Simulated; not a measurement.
**Li3H4: one candidate of a structure search**

The task: take a trial cell of Li3H4 to zero force and stress.

Program: an electronic-structure code. Level of theory: DFT PBE, scalar-relativistic, plane waves, PAW. These are calculated values, not measurements.

## (1) Starting point

It takes space group P4mm (No. 99, tetragonal). Conventional cell: a = 3.895 Å, b = 3.895 Å, c = 16.000 Å, α = 90.00°, β = 90.00°, γ = 90.00°. Li (site symmetry 4mm) has 4 H at 1.48 Å as nearest neighbours. Li (site symmetry 2mm) has 4 H at 1.48 Å as nearest neighbours. H (site symmetry m) is surrounded by 3 Li at 1.48 Å.

Coordinates:

```
CELL_PARAMETERS angstrom
2.75436 -2.75436 0.00000
2.75436 2.75436 0.00000
0.00000 0.00000 16.00000
ATOMIC_POSITIONS crystal
Li 0.25000 0.75000 0.53413
Li 0.25000 0.25000 0.46587
Li 0.75000 0.75000 0.46587
H 0.00000 0.00000 0.50000
H 0.50000 0.50000 0.50000
H 0.00000 0.50000 0.50000
H 0.50000 0.00000 0.50000
```

Recipe of the guess: ordered sheet modelled on a layer of BRh (1 of 4 Li left empty), with Li on the B sites and H on the Rh sites. Its size is a rough estimate.

Only a and b are periodic; c spans vacuum, so the box's volume, pressure and space group aren't properties of the sheet.

## (2) Probe: one point on a coarse mesh

The input, input.yaml:

```yaml
crystal:
  lattice:
    - [2.75435841, -2.75435841, 0.0]
    - [2.75435841, 2.75435841, 0.0]
    - [0.0, 0.0, 16.0]
  atoms:
    - { symbol: Li, position: [0.25, 0.75, 0.53413268] }
    - { symbol: Li, position: [0.25, 0.25, 0.46586732] }
    - { symbol: Li, position: [0.75, 0.75, 0.46586732] }
    - { symbol: H, position: [0.0, 0.0, 0.5] }
    - { symbol: H, position: [0.5, 0.5, 0.5] }
    - { symbol: H, position: [0.0, 0.5, 0.5] }
    - { symbol: H, position: [0.5, 0.0, 0.5] }
  periodic: [true, true, false]
basis:
  ecutwfc: 420
kpoints:
  mp_grid: { grid: [4, 4, 1] }
hamiltonian:
  xc: pbe
scf:
  occupations: { method: gaussian, width: 0.1 }
  lower_state_search: "off"
output:
  forces: true
  stress: true
  eigenvalues: true
```

On the command line:

```console
dft run input.yaml --threads 1 --pin off --max-ram 2048MiB --backend cpu --events-out ev --progress --plain --runs-dir out
```

Output, shortened:

```text
[...]
SCF converged after 7 iterations
Free energy (F): -673.832856 eV
[...]
E sigma→0 (E₀):  -673.831718 eV
Entropy (-TS):   -0.002277 eV (-0.325 meV/atom)
Fermi energy:    -2.440813 eV
[...]
--- Forces (eV/Å), atoms counted from 1 ---
  atom   1  Li    -0.00000000     0.00000000     2.35928358
  atom   2  Li    -0.00000000    -0.00000000    -1.67509148
  atom   3  Li     0.00000000     0.00000000    -1.67509148
  atom   4  H      0.00000000     0.83165419     0.24766999
  atom   5  H     -0.00000000    -0.83165419     0.24766999
  atom   6  H     -0.83165419     0.00000000     0.24766999
  atom   7  H      0.83165419     0.00000000     0.24766999
[...]
--- 2D stress c σ (N/m, compression-positive) ---
       13.089281       0.000000       0.000000
        0.000000      13.089281       0.000000
        0.000000       0.000000       0.000000
  P = ½ c Tr σ = 13.0893 N/m
--- Band table (eV; the first three rows and the last of 6) ---
  k-point 0: bands = ["-47.1784", "-47.0416", "-46.9080", "-8.7553", "-5.3947", "-5.3947", "-2.6595", "-0.8369 (-0.8397°)", "-0.2603 (-0.3361°)", "0.4361", "0.8124", "1.1425", "1.5396", "2.2308"]
[...]
  ° read free of the cell's end (the report's vacuum.weakly_bound_levels)
```

Wall time 4.3 s (1 thread of Arm Neoverse V1, shared host); peak memory 0.36 GiB.

The probe gives largest force 2.36 eV/Å, gap on this mesh none (metal). A guess like this is first relaxed loosely on the coarse mesh.

(Part 1 of 3 ends here.)
